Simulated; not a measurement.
# InAs (wurtzite): the structure under pressure, part 2 of 4

The task, for InAs (wurtzite): follow the structure under pressure; the runs are relaxing cell and atoms and phonons.

DFT PBEsol, scalar-relativistic, plane waves, PAW.

## 3. Cell and atoms relaxed at 4 GPa

It takes the final geometry of step 2.

File input.yaml:

```yaml
crystal:
  lattice:
    - [4.2943392766, 0.0, 0.0]
    - [-2.1471696383, 3.719006906, 0.0]
    - [0.0, 0.0, 7.0568748293]
  atoms:
    - { symbol: In, position: [0.3333333333, 0.6666666667, 0.0002856809] }
    - { symbol: In, position: [0.6666666667, 0.3333333333, 0.5002856809] }
    - { symbol: As, position: [0.3333333333, 0.6666666667, 0.3747143191] }
    - { symbol: As, position: [0.6666666667, 0.3333333333, 0.8747143191] }
scf:
  occupations: { method: gaussian, width: 0.02 }
output:
  forces: true
  stress: true
  eigenvalues: true
hamiltonian:
  xc: pbesol
basis:
  ecutwfc: 500
kpoints:
  mp_grid: { grid: [12, 12, 8] }
relax:
  f_tol: 0.001
  max_steps: 60
  cell: { stress_tol: 0.01, p_target: 4 }
```

Launch:

```bash
dft run input.yaml --threads 2 --pin off --max-ram 6144MiB --backend cpu --events-out ev --progress --plain --runs-dir out
```

Log:

```text
Warning: RAYON_NUM_THREADS=2 ignored (pool sized by the plan → 2); use --threads N
Engine: dft, aarch64-unknown-linux-gnu
Pseudopotentials: kind: paw
Pseudopotential: In, paw, valence charge 13, recommended cutoff 420 eV (normal), In.paw
Pseudopotential: As, paw, valence charge 15, recommended cutoff 420 eV (normal), As.paw
Functional definition: PBEsol
  exchange = pbesol_x
  correlation = pbesol_c
Crystal: 4 atoms, lattice volume = 112.703 Å³
Basis set: ecut = 500 eV, 2863 PW (Γ), exchange–correlation on 64×64×108 points (8 copies of the dense FFT grid, shifted against one another)
Bands: 34, of which v1, the nominal top of the filled ones, is band 28 counted from 1 (27 counted from 0)
Symmetry: 12 space group operations
Space group: P63mc (ITA 186), of the structure as read, at distance tolerance 4.8e-5 Å
k-points: 95 of 1152 (time reversal used)
Non-local potential: In, projectors of the file, l = 0: 2, l = 1: 2, l = 2: 2, l = 3: 2
Non-local potential: As, projectors of the file, l = 0: 2, l = 1: 2, l = 2: 3, l = 3: 1
PAW form: soft (Blöchl's): semilocal exchange-correlation on the pseudo side does not see the compensation charge
PAW frozen core: In, regenerated for the run's functional, and the local potential with it (the file was generated under x = pbe(κ = 0.804, μ = 0.2195149727645171), c = pbe(β = 0.06672455060314922))
PAW frozen core: As, regenerated for the run's functional, and the local potential with it (the file was generated under x = pbe(κ = 0.804, μ = 0.2195149727645171), c = pbe(β = 0.06672455060314922))
PAW one-centre angular grid: In, 590 points (default); XC on 64 Gauss nodes
PAW one-centre angular grid: As, 590 points (default); XC on 64 Gauss nodes
Initial density: superposition of atomic densities (neutral atoms: chi_scale 0, normalization atom), corrected by the library's trained network
Initial wavefunctions: pseudopotential atomic-orbital guess
Functional: x = pbesol(κ = 0.804, μ = 0.12345679012345678), c = pbesol(β = 0.046)
SCF iter   1: F=—  HF=-20677.642556 eV  |F-HF|=—  |Δ(HF+E_count)|=         —  Δρ=4.34e-3  dr2=3.34e-2  ethr=1.77e-3  ⟨swp⟩=7.0  Hψ=14019  notcnv=0
preconditioner: auto → Resta (q_TF=auto, 2.428 Å⁻¹)  ε∞=3.3  [insulator: Δε(μ)=0.555 eV  Ē_g=13.811 eV  σ=0.020 eV  W_gap=0.50  n_scr=22 (ndim 8)  ℏωp=21.0 eV  f_vac=0.103  D(μ)=0.10/eV (n_scr^D=0)  ε∞_Penn≈3.3]
SCF iter   2: F=—  HF=-20677.630428 eV  |F-HF|=—  |Δ(HF+E_count)|=   1.21e-2  Δρ=1.92e-3  dr2=6.14e-3  ethr=5.97e-5  ⟨swp⟩=3.2  Hψ=6919  notcnv=0  defer=135
SCF iter   3: F=—  HF=-20677.629017 eV  |F-HF|=—  |Δ(HF+E_count)|=   1.41e-3  Δρ=5.19e-4  dr2=5.37e-4  ethr=1.10e-5  ⟨swp⟩=2.9  Hψ=5224  notcnv=0  defer=135
SCF iter   4: F=—  HF=-20677.629056 eV  |F-HF|=—  |Δ(HF+E_count)|=   3.92e-5  Δρ=2.46e-4  dr2=9.95e-5  ethr=9.59e-7  ⟨swp⟩=3.0  Hψ=5256  notcnv=0  defer=135
SCF iter   5: F=—  HF=-20677.629126 eV  |F-HF|=—  |Δ(HF+E_count)|=   6.98e-5  Δρ=4.57e-5  dr2=3.40e-6  ethr=1.78e-7  ⟨swp⟩=2.1  Hψ=4136  notcnv=0  defer=135
SCF iter   6: F=—  HF=-20677.629131 eV  |F-HF|=—  |Δ(HF+E_count)|=   5.67e-6  Δρ=2.66e-5  dr2=5.84e-7  ethr=6.07e-9  ⟨swp⟩=2.0  Hψ=5756  notcnv=0  defer=135
SCF iter   7: F=-20677.629131 eV  HF=-20677.629131 eV  |F-HF|=1.11e-7  |Δ(HF+E_count)|=   4.70e-7  Δρ=5.79e-6  dr2=5.78e-8  ethr=1.79e-10  ⟨swp⟩=7.8  Hψ=14614  notcnv=0
SCF 1 converged in 7 iterations: F = -20677.629131 eV  dr2 = 5.78e-8
relax step   1: F+E_penalty+E_count = -20677.62913111 eV  Δ(F+E_penalty+E_count) = +0.000e0 eV  max|allowed force component| = 3.289e-4 eV/Å  Δτ_max = 0.0000 Å  P = +0.001 GPa  Ω = 112.703 Å³  (7 SCF iters, dr2 threshold 1.00e-7 eV, accepted)
Crystal: 4 atoms, lattice volume = 101.235 Å³
Basis set: ecut = 500 eV, 2563 PW (Γ), exchange–correlation on 64×64×108 points (8 copies of the dense FFT grid, shifted against one another)
Initial density: handed on by an earlier stage of this run
Initial wavefunctions: those handed on with the density
iter 1 solved again at ethr=3.44e-5 eV; its pass at ethr=3.10e-3 eV (dr2=1.92e-2 eV) is discarded
SCF iter   1: F=—  HF=-20677.385168 eV  |F-HF|=—  |Δ(HF+E_count)|=         —  Δρ=3.67e-3  dr2=1.89e-2  ethr=3.44e-5  ⟨swp⟩=2.2  Hψ=17346  notcnv=0
preconditioner: auto → Resta (q_TF=auto, 2.472 Å⁻¹)  ε∞=3.4  [insulator: Δε(μ)=0.227 eV  Ē_g=14.280 eV  σ=0.020 eV  W_gap=1.00  n_scr=22 (ndim 8)  ℏωp=22.1 eV  f_vac=0.050  D(μ)=0.00/eV (n_scr^D=0)  ε∞_Penn≈3.4]
SCF iter   2: F=—  HF=-20677.382021 eV  |F-HF|=—  |Δ(HF+E_count)|=   3.15e-3  Δρ=2.07e-3  dr2=5.63e-3  ethr=3.38e-5  ⟨swp⟩=2.0  Hψ=3955  notcnv=0
SCF iter   3: F=—  HF=-20677.381790 eV  |F-HF|=—  |Δ(HF+E_count)|=   2.31e-4  Δρ=4.54e-4  dr2=3.59e-4  ethr=1.01e-5  ⟨swp⟩=3.0  Hψ=6460  notcnv=0
SCF iter   4: F=—  HF=-20677.381732 eV  |F-HF|=—  |Δ(HF+E_count)|=   5.78e-5  Δρ=2.29e-4  dr2=7.82e-5  ethr=6.41e-7  ⟨swp⟩=2.0  Hψ=5890  notcnv=0
SCF iter   5: F=—  HF=-20677.381795 eV  |F-HF|=—  |Δ(HF+E_count)|=   6.24e-5  Δρ=4.63e-5  dr2=3.06e-6  ethr=1.40e-7  ⟨swp⟩=2.0  Hψ=3958  notcnv=0
SCF iter   6: F=-20677.381799 eV  HF=-20677.381799 eV  |F-HF|=1.67e-7  |Δ(HF+E_count)|=   4.46e-6  Δρ=1.66e-5  dr2=2.30e-7  ethr=7.14e-10  ⟨swp⟩=7.0  Hψ=13983  notcnv=0
SCF 2 converged in 6 iterations: F = -20677.381799 eV  dr2 = 2.30e-7
relax step   2: F+E_penalty+E_count = -20677.38179917 eV  Δ(F+E_penalty+E_count) = +2.473e-1 eV  max|allowed force component| = 2.354e-3 eV/Å  Δτ_max = 0.0017 Å  P = +7.666 GPa  Ω = 101.235 Å³  energy of the carried Pulay correction = +6.023e-4 eV  (6 SCF iters, dr2 threshold 4.00e-7 eV, accepted)
Crystal: 4 atoms, lattice volume = 106.411 Å³
Basis set: ecut = 500 eV, 2743 PW (Γ), exchange–correlation on 64×64×108 points (8 copies of the dense FFT grid, shifted against one another)
iter 1 solved again at ethr=8.72e-6 eV; its pass at ethr=3.10e-3 eV (dr2=4.88e-3 eV) is discarded
SCF iter   1: F=—  HF=-20677.562065 eV  |F-HF|=—  |Δ(HF+E_count)|=         —  Δρ=1.76e-3  dr2=4.78e-3  ethr=8.72e-6  ⟨swp⟩=2.1  Hψ=17389  notcnv=0
preconditioner: auto → Resta (q_TF=auto, 2.451 Å⁻¹)  ε∞=3.4  [insulator: Δε(μ)=0.710 eV  Ē_g=14.076 eV  σ=0.020 eV  W_gap=0.50  n_scr=22 (ndim 8)  ℏωp=21.6 eV  f_vac=0.081  D(μ)=0.10/eV (n_scr^D=0)  ε∞_Penn≈3.4]
SCF iter   2: F=—  HF=-20677.561379 eV  |F-HF|=—  |Δ(HF+E_count)|=   6.85e-4  Δρ=9.94e-4  dr2=1.41e-3  ethr=8.54e-6  ⟨swp⟩=1.7  Hψ=3359  notcnv=0
SCF iter   3: F=—  HF=-20677.561426 eV  |F-HF|=—  |Δ(HF+E_count)|=   4.69e-5  Δρ=2.30e-4  dr2=1.01e-4  ethr=2.52e-6  ⟨swp⟩=3.0  Hψ=5945  notcnv=0
SCF iter   4: F=—  HF=-20677.561426 eV  |F-HF|=—  |Δ(HF+E_count)|=   5.17e-7  Δρ=1.13e-4  dr2=2.19e-5  ethr=1.81e-7  ⟨swp⟩=2.0  Hψ=5891  notcnv=0
SCF iter   5: F=—  HF=-20677.561447 eV  |F-HF|=—  |Δ(HF+E_count)|=   2.10e-5  Δρ=2.42e-5  dr2=9.31e-7  ethr=3.91e-8  ⟨swp⟩=2.0  Hψ=3971  notcnv=0
SCF iter   6: F=-20677.561448 eV  HF=-20677.561448 eV  |F-HF|=5.20e-8  |Δ(HF+E_count)|=   1.59e-6  Δρ=8.34e-6  dr2=6.27e-8  ethr=7.14e-10  ⟨swp⟩=6.6  Hψ=12907  notcnv=0
SCF 3 converged in 6 iterations: F = -20677.561448 eV  dr2 = 6.27e-8
relax step   3: F+E_penalty+E_count = -20677.56144835 eV  Δ(F+E_penalty+E_count) = -1.796e-1 eV  max|allowed force component| = 3.406e-4 eV/Å  Δτ_max = 0.0003 Å  P = +3.655 GPa  Ω = 106.411 Å³  energy of the carried Pulay correction = +3.227e-4 eV  (6 SCF iters, dr2 threshold 4.00e-7 eV, accepted)
Crystal: 4 atoms, lattice volume = 105.938 Å³
Basis set: ecut = 500 eV, 2719 PW (Γ), exchange–correlation on 64×64×108 points (8 copies of the dense FFT grid, shifted against one another)
iter 1 solved again at ethr=9.77e-8 eV; its pass at ethr=3.10e-3 eV (dr2=5.47e-5 eV) is discarded
SCF iter   1: F=—  HF=-20677.550205 eV  |F-HF|=—  |Δ(HF+E_count)|=         —  Δρ=1.59e-4  dr2=3.72e-5  ethr=9.77e-8  ⟨swp⟩=3.0  Hψ=16343  notcnv=0
preconditioner: auto → Resta (q_TF=auto, 2.453 Å⁻¹)  ε∞=3.4  [insulator: Δε(μ)=0.732 eV  Ē_g=14.089 eV  σ=0.020 eV  W_gap=0.58  n_scr=22 (ndim 8)  ℏωp=21.6 eV  f_vac=0.074  D(μ)=0.13/eV (n_scr^D=0)  ε∞_Penn≈3.4]
SCF iter   2: F=—  HF=-20677.550200 eV  |F-HF|=—  |Δ(HF+E_count)|=   5.37e-6  Δρ=8.91e-5  dr2=1.08e-5  ethr=6.65e-8  ⟨swp⟩=1.7  Hψ=3410  notcnv=0
SCF iter   3: F=—  HF=-20677.550200 eV  |F-HF|=—  |Δ(HF+E_count)|=   2.47e-7  Δρ=2.04e-5  dr2=7.69e-7  ethr=1.93e-8  ⟨swp⟩=2.0  Hψ=5798  notcnv=0
SCF iter   4: F=-20677.550200 eV  HF=-20677.550200 eV  |F-HF|=1.13e-7  |Δ(HF+E_count)|=   1.27e-7  Δρ=1.01e-5  dr2=1.60e-7  ethr=5.89e-10  ⟨swp⟩=5.8  Hψ=12031  notcnv=0
SCF 4 converged in 4 iterations: F = -20677.550200 eV  dr2 = 1.60e-7
relax step   4: F+E_penalty+E_count = -20677.55019984 eV  Δ(F+E_penalty+E_count) = +1.125e-2 eV  max|allowed force component| = 5.236e-4 eV/Å  Δτ_max = 0.0002 Å  P = +3.980 GPa  Ω = 105.938 Å³  energy of the carried Pulay correction = +3.477e-4 eV  (4 SCF iters, dr2 threshold 3.30e-7 eV, accepted)
Crystal: 4 atoms, lattice volume = 105.909 Å³
iter 1 solved again at ethr=8.73e-10 eV; its pass at ethr=3.10e-3 eV (dr2=4.89e-7 eV) is discarded
SCF iter   1: F=—  HF=-20677.549498 eV  |F-HF|=—  |Δ(HF+E_count)|=         —  Δρ=1.68e-5  dr2=4.18e-7  ethr=8.73e-10  ⟨swp⟩=2.5  Hψ=15412  notcnv=0
preconditioner: auto → Resta (q_TF=auto, 2.453 Å⁻¹)  ε∞=3.4  [insulator: Δε(μ)=0.732 eV  Ē_g=14.090 eV  σ=0.020 eV  W_gap=0.58  n_scr=22 (ndim 8)  ℏωp=21.6 eV  f_vac=0.074  D(μ)=0.13/eV (n_scr^D=0)  ε∞_Penn≈3.4]
SCF iter   2: F=—  HF=-20677.549499 eV  |F-HF|=—  |Δ(HF+E_count)|=   6.58e-7  Δρ=1.05e-5  dr2=1.92e-7  ethr=7.47e-10  ⟨swp⟩=1.0  Hψ=3230  notcnv=0
SCF iter   3: F=—  HF=-20677.549499 eV  |F-HF|=—  |Δ(HF+E_count)|=   1.13e-7  Δρ=1.76e-6  dr2=4.22e-9  ethr=3.42e-10  ⟨swp⟩=2.0  Hψ=3991  notcnv=0
SCF iter   4: F=-20677.549499 eV  HF=-20677.549499 eV  |F-HF|=5.57e-10  |Δ(HF+E_count)|=   5.48e-9  Δρ=6.30e-7  dr2=5.00e-10  ethr=2.05e-12  ⟨swp⟩=4.9  Hψ=10942  notcnv=0
SCF 5 converged in 4 iterations: F = -20677.549499 eV  dr2 = 5.00e-10
relax step   5: F+E_penalty+E_count = -20677.54949917 eV  Δ(F+E_penalty+E_count) = +7.007e-4 eV  max|allowed force component| = 3.592e-4 eV/Å  Δτ_max = 0.0001 Å  P = +3.999 GPa  Ω = 105.909 Å³  energy of the carried Pulay correction = +3.492e-4 eV  (4 SCF iters, dr2 threshold 1.15e-9 eV, accepted)
Initial wavefunctions: pseudopotential atomic-orbital guess (no wavefunctions were taken with the density)
iter 1 solved again at ethr=6.39e-8 eV; its pass at ethr=3.10e-3 eV (dr2=3.58e-5 eV) is discarded
SCF iter   1: F=—  HF=-20677.549189 eV  |F-HF|=—  |Δ(HF+E_count)|=         —  Δρ=2.34e-5  dr2=5.24e-8  ethr=6.39e-8  ⟨swp⟩=3.3  Hψ=22014  notcnv=0
SCF iter   2: F=—  HF=-20677.549192 eV  |F-HF|=—  |Δ(HF+E_count)|=   2.63e-6  Δρ=1.23e-5  dr2=1.62e-8  ethr=9.35e-11  ⟨swp⟩=2.5  Hψ=5991  notcnv=0
SCF iter   3: F=—  HF=-20677.549192 eV  |F-HF|=—  |Δ(HF+E_count)|=   9.42e-8  Δρ=1.40e-6  dr2=2.61e-10  ethr=2.90e-11  ⟨swp⟩=2.0  Hψ=3991  notcnv=0
SCF iter   4: F=—  HF=-20677.549192 eV  |F-HF|=—  |Δ(HF+E_count)|=   1.02e-9  Δρ=1.99e-7  dr2=3.48e-11  ethr=1.00e-12  ⟨swp⟩=2.0  Hψ=5891  notcnv=0
SCF iter   5: F=—  HF=-20677.549192 eV  |F-HF|=—  |Δ(HF+E_count)|=  1.46e-11  Δρ=5.74e-8  dr2=5.94e-12  ethr=1.00e-12  ⟨swp⟩=1.0  Hψ=3230  notcnv=0
SCF iter   6: F=-20677.549192 eV  HF=-20677.549192 eV  |F-HF|=0.00e0  |Δ(HF+E_count)|=    0.00e0  Δρ=2.32e-8  dr2=7.39e-13  ethr=1.00e-12  ⟨swp⟩=5.0  Hψ=11740  notcnv=0
SCF 6 converged in 6 iterations: F = -20677.549192 eV  dr2 = 7.39e-13
relax step   6: F+E_penalty+E_count = -20677.54919179 eV  Δ(F+E_penalty+E_count) = +3.074e-4 eV  max|allowed force component| = 3.570e-4 eV/Å  Δτ_max = 0.0000 Å  P = +3.997 GPa  Ω = 105.909 Å³  stress off target by 3.61e-3 GPa  SCF on the basis re-selected at this cell (its energy is not comparable with the rows above)  (6 SCF iters)
basis re-selected at this cell: Δ(F+E_penalty+E_count) = +3.074e-4 eV, ΔP = -0.002 GPa vs the last step (what re-selecting the basis moved, of the pressure what is left beyond the Pulay correction that the steps carried, after the strain that the cell walked since its last selection, with what the two solves' SCF thresholds leave and, on support functions, any second-order correction that the steps lacked; it is no measure of the basis error at this ecutwfc). This SCF's stress stands 3.61e-3 GPa from its target on what of the cell is left free (relax.cell.stress_tol is 1.00e-2 GPa) and its largest allowed force component is 3.57e-4 eV/Å (relax.f_tol is 1.00e-3 eV/Å): within both
SCF converged after 6 iterations
Free energy (F): -20677.549192 eV
Harris-Foulkes:  -20677.549192 eV  (|F-HF|=0.00e0)
Internal energy: -20677.549167 eV  (E = F + TS)
E sigma→0 (E₀):  -20677.549179 eV
Entropy (-TS):   -0.000025 eV (-0.006 meV/atom)
Fermi energy:    8.359926 eV
--- Per-component energies (eV) ---
  E_band       = -603.524549
  E_kinetic    = 697.469191
  E_local      = -6453.658812  (includes V_loc(G=0)·N_el)
  E_nonlocal   = -599.359314
  E_hartree    = 3129.071290
  E_xc         = -585.476485
  E_vxc        = -359.896672  (∫ρ·V_xc dr)
  E_paw        = -11755.761754  (= ΣΔE_a)
  E_vpaw       = -146.221482  (= ΣTr[D̂ρ^β])
  E_aug_tail   = 0.000002  (compensation charges beyond the density's cutoff)
  E_ewald      = -5112.237947
  E_core_change = 2.404662  (= ΣΔE_core)
  E_smearing   = -0.000025  (= −TS)
  E_closure    = 0.000000  (closes the sum)
  Σ components = -20677.549192   (vs F -20677.549192, Δ=0.00e0)
--- Forces (eV/Å), atoms counted from 1 ---
  atom   1  In    -0.00000000    -0.00000000    -0.00035705
  atom   2  In     0.00000000     0.00000000    -0.00035705
  atom   3  As    -0.00000000    -0.00000000     0.00035703
  atom   4  As    -0.00000000     0.00000000     0.00035703
  max |Σ_I F_I| component: 4.40e-8 eV/Å
--- Stress (GPa, compression-positive) ---
        3.996395       0.000000       0.000000
        0.000000       3.996395       0.000000
       -0.000000       0.000000       3.999640
  P = ⅓ Tr σ = 3.9975 GPa (39.975 kbar)
--- Band table (eV; the first three rows and the last of 95) ---
  k-point 0: bands = ["-26.7693", "-26.7692", "-26.7666", "-26.7666", "-26.7666", "-26.7666", "-26.7578", "-26.7578", "-26.7573", "-26.7573", "-6.2929", "-6.1403", "-6.1342", "-6.1342", "-6.1102", "-6.1102", "-6.0063", "-6.0063", "-5.9796", "-5.9796", "-3.8906", "-2.2696", "2.2480", "7.2267", "7.2267", "8.1890", "8.3459", "8.3571", "8.3571", "9.0890", "12.0733", "12.0733", "12.3798", "13.7181"]
  k-point 1: bands = ["-26.7693", "-26.7692", "-26.7666", "-26.7666", "-26.7666", "-26.7666", "-26.7577", "-26.7577", "-26.7574", "-26.7574", "-6.2876", "-6.1468", "-6.1335", "-6.1335", "-6.1113", "-6.1113", "-6.0051", "-6.0051", "-5.9804", "-5.9804", "-3.8464", "-2.3658", "2.4237", "7.2617", "7.2617", "7.3164", "8.3021", "8.3021", "9.1194", "9.1304", "12.1208", "12.1208", "12.2933", "13.6191"]
  k-point 2: bands = ["-26.7693", "-26.7692", "-26.7666", "-26.7666", "-26.7666", "-26.7666", "-26.7577", "-26.7577", "-26.7574", "-26.7574", "-6.2724", "-6.1650", "-6.1314", "-6.1314", "-6.1144", "-6.1144", "-6.0018", "-6.0018", "-5.9828", "-5.9828", "-3.7164", "-2.6114", "2.9057", "6.3399", "7.3636", "7.3636", "8.1532", "8.1532", "9.2523", "9.7038", "12.2577", "12.2577", "12.2729", "13.3695"]
  k-point 94: bands = ["-26.7690", "-26.7690", "-26.7666", "-26.7666", "-26.7666", "-26.7666", "-26.7574", "-26.7574", "-26.7573", "-26.7573", "-6.3219", "-6.3219", "-6.0805", "-6.0805", "-6.0766", "-6.0766", "-5.9989", "-5.9989", "-5.9964", "-5.9964", "-1.7818", "-1.7818", "2.3311", "2.3311", "4.8636", "4.8636", "6.7428", "6.7428", "10.4806", "10.4806", "12.8158", "12.8158", "14.0112", "14.0112"]
--- Relaxed structure (5 steps of the walk, 5 accepted, 1 SCFs on fresh bases) ---
  F+E_penalty+E_count = -20677.54919179 eV   max|allowed force component| = 3.570e-4 eV/Å   (the final SCF, on the basis selected at the relaxed cell)
  cell:  # Å, volume = 105.9093 Å³
    - [4.204389653206297, 0.0, -5.70738277209207e-34]
    - [-2.1021948266031485, 3.6411082470850995, 6.807882161848742e-34]
    - [-9.37892495943446e-34, 7.503139967547568e-34, 6.918272586441877]
  atoms:
    - { symbol: In, position: [0.3333333333333333, 0.6666666666666666, 0.0005557494720703084] }
    - { symbol: In, position: [0.6666666666666666, 0.3333333333333333, 0.5005557494720704] }
    - { symbol: As, position: [0.3333333333333333, 0.6666666666666666, 0.37444425052792973] }
    - { symbol: As, position: [0.6666666666666666, 0.3333333333333333, 0.8744442505279297] }
```

Run time: 2.3 min. Hardware: 2 threads of Arm Neoverse V2, shared host; peak memory 0.71 GiB.

The steps of the relaxation:

| step | energy from step 1 (eV/cell) | largest force component (eV/Å) | pressure (GPa) | volume (Å³) |
| --- | --- | --- | --- | --- |
| 1 | 0.0000 | 0.0003 | 0.00 | 112.70 |
| 2 | 0.2473 | 0.0024 | 7.67 | 101.24 |
| 3 | 0.0677 | 0.0003 | 3.66 | 106.41 |
| 4 | 0.0789 | 0.0005 | 3.98 | 105.94 |
| 5 | 0.0796 | 0.0004 | 4.00 | 105.91 |
| 6 | 0.0799 | 0.0004 | 4.00 | 105.91 |

Step 1 is the start. Step 6 repeats the geometry before it on a plane-wave basis chosen anew for that cell, so its energy need not be comparable with the rows above.

«Before» is this run's own start.

|  | before | after | change |
| --- | --- | --- | --- |
| a (Å) | 4.294 | 4.204 | -2.1 % |
| b (Å) | 4.294 | 4.204 | -2.1 % |
| c (Å) | 7.057 | 6.918 | -2.0 % |
| volume (Å³/atom) | 28.18 | 26.48 | -6.0 % |
| shortest distance (Å) | 2.633 | 2.579 | -2.0 % |
| space group (0.01 Å) | P6_3mc | P6_3mc | same |

Forces and stress were held to the start's 12 operations: a distortion of lower symmetry was not tested.

[end of part 2 of 4]
